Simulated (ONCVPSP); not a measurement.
# An ONCV potential for Zr, from input to tests

Aim: build the potential from the settings below, then test how well it stands in for the atom: other configurations, scattering, ghost states and the plane-wave cutoff that it needs.

Program: ONCVPSP 4.0.1.1 (patched build). Reference atom: PBE, scalar-relativistic, spherical and spin-unpolarised. All values are calculated.

## (1) The design

Typed settings, in words:

```json
{
 "element": "zirconium (Zr, Z = 40)",
 "type": "optimised norm-conserving Vanderbilt (ONCV)",
 "frozen core": "[Ar] 3d10",
 "valence charge": "12",
 "reference configuration": "4s2 4p6 4d1 (charge +3)",
 "partial waves": "4s: rc 1.40 bohr, ncon 4, nbas 8, qcut 5.1 1/bohr, 1 projector; 4p: rc 2.15 bohr, ncon 4, nbas 9, qcut 6.7 1/bohr, 3 projectors, debl 3.5 Ha; 4d: rc 1.95 bohr, ncon 3, nbas 7, qcut 4.4 1/bohr, 2 projectors, debl 1 Ha",
 "local potential": "polynomial inside 1.20 bohr (lpopt 5, dvloc0 -1 Ha)",
 "core correction": "Teter function, fcfact 4.5, rcfact 1.2"
}
```

The outer shells as boxes (Hund's rule for the drawing; the calculation is spin-unpolarised):

```
[Ar] core
3d [↑↓][↑↓][↑↓][↑↓][↑↓]
4s [↑↓]
4p [↑↓][↑↓][↑↓]
4d [↑ ][  ][  ][  ][  ]
```

## (2) The generation run

Zr.dat reads:

```
# ATOM AND REFERENCE CONFIGURATION
# atsym  z   nc   nv     iexc    psfile
  Zr 40.00    6    3        4      upf
#
#   n    l    f
    1    0    2.00
    2    0    2.00
    2    1    6.00
    3    0    2.00
    3    1    6.00
    3    2   10.00
    4    0    2.00
    4    1    6.00
    4    2    1.00
#
# PSEUDOPOTENTIAL AND OPTIMIZATION
# lmax
    2
#
#   l,   rc,      ep,       ncon, nbas, qcut
    0    1.40    0.00    4    8    5.10
    1    2.15    0.00    4    9    6.70
    2    1.95    0.00    3    7    4.40
#
# LOCAL POTENTIAL
# lloc, lpopt,  rc(5),   dvloc0
    4    5    1.20   -1.00
#
# VANDERBILT-KLEINMAN-BYLANDER PROJECTORs
# l, nproj, debl
    0    1    2.20
    1    3    3.50
    2    2    1.00
#
# MODEL CORE CHARGE
# icmod, fcfact, rcfact
    3    4.50    1.20
#
# LOG DERIVATIVE ANALYSIS
# epsh1, epsh2, depsh
   -4.00    5.00    0.02
#
# OUTPUT GRID
# rlmax, drl
    6.00    0.01
#
# TEST CONFIGURATIONS
# ncnf
    4
# nvcnf
#   n    l    f
    4
    4    0    2.00
    4    1    6.00
    4    2    2.00
    5    0    2.00
#
    4
    4    0    2.00
    4    1    6.00
    4    2    2.00
    5    0    1.00
#
    3
    4    0    2.00
    4    1    6.00
    4    2    2.00
#
    4
    4    0    2.00
    4    1    6.00
    4    2    1.00
    5    0    2.00
#
```

Launch:

```
$ oncvpsp.x < Zr.dat > Zr.out
```

What the program wrote to Zr.out (without the consistency checks and plot data):

```text
ONCVPSP  (Optimized Norm-Conservinng Vanderbilt PSeudopotential)
scalar-relativistic version 4.0.1.1, modified

#   n    l    f        energy (Ha)
    1    0    2.00    -6.5608533E+02
    2    0    2.00    -9.1790806E+01
    2    1    6.00    -8.1964275E+01
    3    0    2.00    -1.5895068E+01
    3    1    6.00    -1.2693609E+01
    3    2   10.00    -7.4406790E+00
    4    0    2.00    -2.9969071E+00
    4    1    6.00    -2.1745047E+00
    4    2    1.00    -1.0364133E+00

Reference configufation results
  iterations    21
  all-electron total energy (Ha)   -3.59696163D+03

Begin loop to  construct optimized pseudo wave functions
and semi-local pseudopoentials for all angular momenta

Calculating optimized projector #   1

 for l=   0

    Fraction of norm inside rc  0.717894
    Optimizing pswf for qcut=   5.10 a_B^-1,  ecut=  13.01 Ha
    Residual kinetic energy error=  1.06D-02 Ha

    Energy error per electron        Cutoff
         Ha          eV             Ha
         0.01000     0.27211       13.31
         0.00100     0.02721       73.79
         0.00010     0.00272       91.29
         0.00001     0.00027      124.02

WARNING wellstate: moderately localized bound state found for n= 5 l=  1
WARNING scattering state with energy  0.05000000
WARNING will be used for the first projector

   Wellstate for l =  1  n =  6
     eigenvalue =   0.0500
     asymptotic potential =   0.5500
     half-point radius =  4.1728

   Wellstate for l =  1  n =  8
     eigenvalue =   3.5500
     asymptotic potential =   4.0500
     half-point radius =  3.8239

Calculating optimized projector #   1

 for l=   1

    Fraction of norm inside rc  0.939357
    Optimizing pswf for qcut=   6.69 a_B^-1,  ecut=  22.38 Ha
    Residual kinetic energy error=  1.62D-08 Ha

    Energy error per electron        Cutoff
         Ha          eV             Ha
         0.01000     0.27211        7.86
         0.00100     0.02721       10.26
         0.00010     0.00272       12.24
         0.00001     0.00027       13.75

Calculating optimized projector #   2

 for l=   1

    Fraction of norm inside rc  0.083028
    Optimizing pswf for qcut=   6.69 a_B^-1,  ecut=  22.38 Ha
    Residual kinetic energy error=  3.35D-07 Ha

    Energy error per electron        Cutoff
         Ha          eV             Ha
         0.01000     0.27211        6.67
         0.00100     0.02721        9.00
         0.00010     0.00272       11.18
         0.00001     0.00027       16.96

Calculating optimized projector #   3

 for l=   1

    Fraction of norm inside rc  0.061238
    Optimizing pswf for qcut=   6.69 a_B^-1,  ecut=  22.38 Ha
    Residual kinetic energy error=  2.54D-05 Ha

    Energy error per electron        Cutoff
         Ha          eV             Ha
         0.01000     0.27211        8.82
         0.00100     0.02721       10.47
         0.00010     0.00272       18.90
         0.00001     0.00027       29.43

WARNING wellstate: negative energy specified for n= 5 l=  2
WARNING scattering state with energy  0.25000000
WARNING will be used for the first projector

   Wellstate for l =  2  n =  6
     eigenvalue =   0.2500
     asymptotic potential =   0.7500
     half-point radius =  5.1585

Calculating optimized projector #   1

 for l=   2

    Fraction of norm inside rc  0.618769
    Optimizing pswf for qcut=   4.40 a_B^-1,  ecut=   9.69 Ha
    Residual kinetic energy error=  7.31D-03 Ha

    Energy error per electron        Cutoff
         Ha          eV             Ha
         0.01000     0.27211        9.31
         0.00100     0.02721       31.14
         0.00010     0.00272       62.93

Calculating optimized projector #   2

 for l=   2

    Fraction of norm inside rc  0.069695
    Optimizing pswf for qcut=   4.40 a_B^-1,  ecut=   9.69 Ha
    Residual kinetic energy error=  6.05D-03 Ha

    Energy error per electron        Cutoff
         Ha          eV             Ha
         0.01000     0.27211        8.96
         0.00100     0.02721       12.12
         0.00010     0.00272       28.20
         0.00001     0.00027       52.52

Construct Vanderbilt / Kleinmman-Bylander projectors

B matrix Hermiticity error, ll=   1
   1   2   -1.4733E-04
   1   3   -2.9497E-04
   2   3   -1.0438E-04

  Orthonormal projector coefficients  8.0367E+00  1.8536E+00  1.9245E-01

B matrix Hermiticity error, ll=   2
   1   2   -7.3159E-05

  Orthonormal projector coefficients  5.0064E+00 -3.9557E+00

Model core correction analysis
  based on d2Exc/dn_idn_j

d2excae - all-electron derivatives

   -3.516802D-02   -3.166232D-02   -2.005471D-02
   -3.166243D-02   -3.061747D-02   -2.311054D-02
   -2.005437D-02   -2.311031D-02   -2.743313D-02

d2excps - pseudofunction derivatives with no core correction

   -4.028777D-02   -3.533852D-02   -2.081977D-02
   -3.533941D-02   -3.313699D-02   -2.363503D-02
   -2.081938D-02   -2.363450D-02   -2.895682D-02

rms 2nd derivative error    2.659083E-03

rmatch, rhocmatch    0.8344    7.7543

Teter function model core charge with specified parameters

d2excps - pseudofunction derivatives with core correction

   -3.534735D-02   -3.204344D-02   -2.056009D-02
   -3.204386D-02   -3.065956D-02   -2.343216D-02
   -2.055973D-02   -2.343165D-02   -2.914625D-02

rms 2nd derivative error    6.647418E-04

Pseudoatom total energy  -45.650684

Diagnostic tests using Vanderbilt-Kleinman-Bylander pseudopotentials
  1 or more projectors used as specified by nproj input data

   l    rcore       rmatch      e in        delta e   norm test  slope test

   0   1.4040563   1.4466865  -2.9969071  -0.0000173   0.9999941   1.0000143

   1   2.1599274   2.2255074  -2.1745047   0.0000000   1.0001014   1.0001028
   1   2.1599274   2.2255074   0.0500000   0.0000169   1.0001454   1.0001454
   1   2.1599274   2.2255074   3.5500000   0.0000130   1.0003552   1.0003552

   2   1.9510728   2.0103116  -1.0364133  -0.0001268   1.0000177   0.9996199
   2   1.9510728   2.0103116   0.2500000   0.0000440   1.0001090   1.0001090

 Testing for bound ghosts
   n   l    E NL Schr. Eq   E Basis Diag.   E Cutoff

   1   0       -2.996924       -2.996808     95.53

   2   1       -2.174505       -2.174504    107.59

   3   2       -1.036540       -1.035814     67.75

 Testing for highly-localized positive-energy ghosts
       l    <radius>/rc     E Basis Diag.   E Cutoff

       0        0.627797       -1.161458     95.53  WARNING - GHOST(+)

Test configuration 0

   n   l     f        eae           eps        diff
   1   0  2.0000 -656.08533336
   2   0  2.0000  -91.79080617
   2   1  6.0000  -81.96427541
   3   0  2.0000  -15.89506819
   3   1  6.0000  -12.69360910
   3   2 10.0000   -7.44067902
   4   0  2.0000   -2.99690707   -2.99692437   -1.73D-05
   4   1  6.0000   -2.17450472   -2.17450472    0.00D+00
   4   2  1.0000   -1.03641332   -1.03654009   -1.27D-04

    Total energies and differences
      AE_ref= -3.59696163D+03  AE_tst= -3.59696163D+03  dif=  0.00D+00
      PS_ref= -4.56506842D+01  PS_tst= -4.56506842D+01  dif=  1.42D-14
      PSP excitation error= -1.42D-14

Test configuration 1

psatom: WARNING lschvkbb convergence error n,l,iter=   2   0   2
ea(ii),et,emin,emax -5.893672E-01 -6.483039E-01 -6.483039E-01 -6.483039E-01
run_config: WARNING for fully non-local PS atom, stg. 2
 WARNING no output for configuration 2

Test configuration 2

psatom: WARNING lschvkbb convergence error n,l,iter=   2   0   2
ea(ii),et,emin,emax -5.893672E-01 -6.483039E-01 -6.483039E-01 -6.483039E-01
run_config: WARNING for fully non-local PS atom, stg. 2
 WARNING no output for configuration 3

Test configuration 3

   n   l     f        eae           eps        diff
   1   0  2.0000 -655.60251622
   2   0  2.0000  -91.30033187
   2   1  6.0000  -81.47432123
   3   0  2.0000  -15.41027674
   3   1  6.0000  -12.20886567
   3   2 10.0000   -6.95516886
   4   0  2.0000   -2.53524430   -2.53812683   -2.88D-03
   4   1  6.0000   -1.72426830   -1.72588211   -1.61D-03
   4   2  2.0000   -0.63575278   -0.63676127   -1.01D-03

    Total energies and differences
      AE_ref= -3.59696163D+03  AE_tst= -3.59779313D+03  dif= -8.32D-01
      PS_ref= -4.56506842D+01  PS_tst= -4.64829380D+01  dif= -8.32D-01
      PSP excitation error=  7.49D-04

Test configuration 4

psatom: WARNING lschvkbb convergence error n,l,iter=   2   0   2
ea(ii),et,emin,emax -8.927366E-01 -9.820103E-01 -9.820103E-01 -9.820103E-01
run_config: WARNING for fully non-local PS atom, stg. 2
 WARNING no output for configuration 5
```

Run time: 3.5 s. Hardware: 1 thread of Neoverse-V2, shared host.

The projector energies used in the p channel were -2.175, 0.050, 3.550 Ha; the program set a typed value aside. The projector energies used in the d channel were -1.036, 0.250 Ha; the program set a typed value aside.

All-electron and pseudo partial waves u(r) = r·R(r), from the program's wave files:

```csv
r (bohr),4s AE,4s PS,4d AE,4d PS
0.108,0.3574,0.0826,-0.1334,0.0013
0.215,-0.1543,0.1664,-0.3255,0.0100
0.322,-0.5512,0.2617,-0.3535,0.0332
0.430,-0.4303,0.3787,-0.2445,0.0769
0.538,-0.0473,0.5117,-0.0706,0.1434
0.645,0.3605,0.6437,0.1158,0.2293
0.752,0.6883,0.7647,0.2895,0.3292
0.860,0.9085,0.8745,0.4401,0.4361
0.968,1.0249,0.9665,0.5618,0.5414
1.075,1.0583,1.0215,0.6536,0.6381
1.182,1.0328,1.0214,0.7188,0.7217
1.290,0.9682,0.9672,0.7609,0.7864
1.398,0.8814,0.8814,0.7831,0.8249
1.505,0.7856,0.7856,0.7889,0.8336
1.612,0.6883,0.6883,0.7820,0.8161
1.720,0.5941,0.5941,0.7651,0.7818
1.828,0.5070,0.5070,0.7406,0.7442
1.935,0.4294,0.4294,0.7109,0.7110
2.042,0.3609,0.3609,0.6777,0.6776
2.150,0.3009,0.3009,0.6417,0.6417
2.258,0.2495,0.2495,0.6045,0.6044
2.365,0.2063,0.2063,0.5672,0.5671
2.472,0.1698,0.1698,0.5300,0.5300
2.580,0.1391,0.1391,0.4932,0.4932
2.688,0.1135,0.1135,0.4575,0.4574
2.795,0.0926,0.0926,0.4233,0.4232
```

Densities times 4π (e/bohr³); a dash where the program caps the true core:

```csv
r (bohr),pseudo valence,true core,model core
0.108,1.417,–,33.63
0.322,3.243,–,25.08
0.538,5.902,–,13.62
0.752,7.444,16.22,5.226
0.968,7.252,2.346,1.269
1.182,5.645,0.3521,0.1608
1.398,3.561,0.05404,0.004038
1.612,1.982,0.008759,0.0006221
1.828,1.014,0.001442,0.0002532
2.042,0.5086,0.0002475,5.319e-06
2.258,0.2524,4.256e-05,2.776e-05
2.472,0.1273,7.541e-06,3.765e-07
2.688,0.06487,1.344e-06,3.456e-06
```

## (3) Transferability, from the output's test configurations

3 tests gave no usable energy difference (4s2 4p6 4d2 5s2; 4s2 4p6 4d2 5s1; 4s2 4p6 4d1 5s2).

Energies count from the reference configuration 4s2 4p6 4d1; the error is all-electron less pseudo.

| valence configuration | charge | ΔE all-electron (eV) | error AE − PS (meV) |
| --- | --- | --- | --- |
| 4s2 4p6 4d2 | +2 | -22.626 | +20 |

## (4) Logarithmic derivatives

Taken from the files of the generation run. The phase is arctan(r·R′/R) of the radial function R, unwrapped, with energies in Ha. A pole is an energy at which the radial function vanishes at the test radius. The pseudo phase is shifted by a multiple of π to meet the all-electron one at the reference energy. Levels narrower than the energy grid can be missing from the poles. The last column is the largest difference on the grid between −0.5 and +0.5 Ha.

```tsv
channel	radius (bohr)	reference (Ha)	poles AE	poles PS	window around the reference with phases within 0.05 rad (Ha)	largest difference near zero (rad)
s	1.42	-3.00	-0.85	-1.52, 0.22	below -1.6	3.056
p	2.19	-2.17	-1.91, 3.02	-1.91, 3.02	the whole range	0.000
d	1.97	-1.04	-0.04	-0.04	below 2.0	0.000
```

Phases (rad) along the scan:

```csv
E (Ha),s AE,s PS,d AE,d PS
-3.98,-0.422,-0.451,1.289,1.290
-3.50,-0.907,-0.913,1.249,1.249
-3.02,-1.175,-1.175,1.187,1.188
-2.54,-1.328,-1.331,1.078,1.079
-2.06,-1.425,-1.441,0.835,0.835
-1.58,-1.494,-1.552,0.075,0.075
-1.10,-1.547,-2.571,-1.002,-1.002
-0.62,-1.591,-4.589,-1.383,-1.383
-0.14,-1.630,-4.675,-1.546,-1.546
0.34,-1.667,-4.723,-1.655,-1.655
0.82,-1.705,-4.760,-1.762,-1.762
1.30,-1.747,-4.794,-1.916,-1.913
1.78,-1.794,-4.828,-2.258,-2.240
2.26,-1.854,-4.863,-3.276,-3.185
2.74,-1.933,-4.904,-4.127,-4.069
3.22,-2.050,-4.954,-4.397,-4.362
3.70,-2.241,-5.019,-4.515,-4.487
4.18,-2.579,-5.113,-4.584,-4.558
4.66,-3.135,-5.263,-4.630,-4.605
```

## (5) Plane-wave cutoff and ghosts

Read off the output, the cutoffs (Ha) at which the residual kinetic energy of the hardest occupied pseudo-wave falls to 1 and 0.1 mHa per electron: 74 Ha and 91 Ha.

The program's own ghost test: no bound ghost flagged; GHOST(+) flagged for s at -31.6 eV.

Cutoff (Ha) at which the first wave of each channel reaches a given error (Ha per electron):

```csv
error,s,p,d
1.0e-02,13.3,7.9,9.3
3.2e-03,31.4,9.1,12.3
1.0e-03,73.8,10.3,31.1
3.2e-04,84.7,11.2,47.9
1.0e-04,91.3,12.2,62.9
3.2e-05,99.4,13.0,86.3
```

## (6) Summary of results

```
                                                quantity                                                                     value
  cutoffs for 1 and 0.1 mHa per electron, occupied waves                                                           74 Ha and 91 Ha
                                            bound ghosts  none below the valence levels; a pole at negative energy in s is suspect
                                          GHOST(+) flags                                                               s at -32 eV
                            largest test error (AE − PS)                               +20 meV, for 4s2 4p6 4d2 (3 tests unsolved)
largest phase difference near zero energy, channels read                                                                 3.056 rad
 rms error of d²Exc/dn², without and with the model core                                                         2.66 and 0.66 mHa
                 projector energies reset by the program                           p: -2.175, 0.050, 3.550 Ha; d: -1.036, 0.250 Ha
```

What this shows: By total energies transferability is good where solved: the largest error is 20 meV on 22.6 eV, for 4s2 4p6 4d2. Of the tests 3 gave no usable energy difference, which is a warning in itself. The potential is very hard: the looser tolerance needs 74 Ha. At the looser tolerance the 4s wave is the slowest; 4d needs 31 Ha. The ghost test, which looks below the valence levels, finds nothing, but the pseudo curve has an extra pole at negative energy (s at -1.52 Ha): a spurious bound state among the atom's levels is likely, and the file can't be cleared. Near zero energy the largest phase difference among the channels read is 3.06 rad, in the s channel (at the energies tabulated). A step near π is an extra or missing state, not a misfit of shape. The pseudo curves have a pole with no partner nearby in the atom's: s at -1.52 Ha. The program also flags highly localised states, GHOST(+) (s). These are tests on the free atom; a crystal test is still owed.
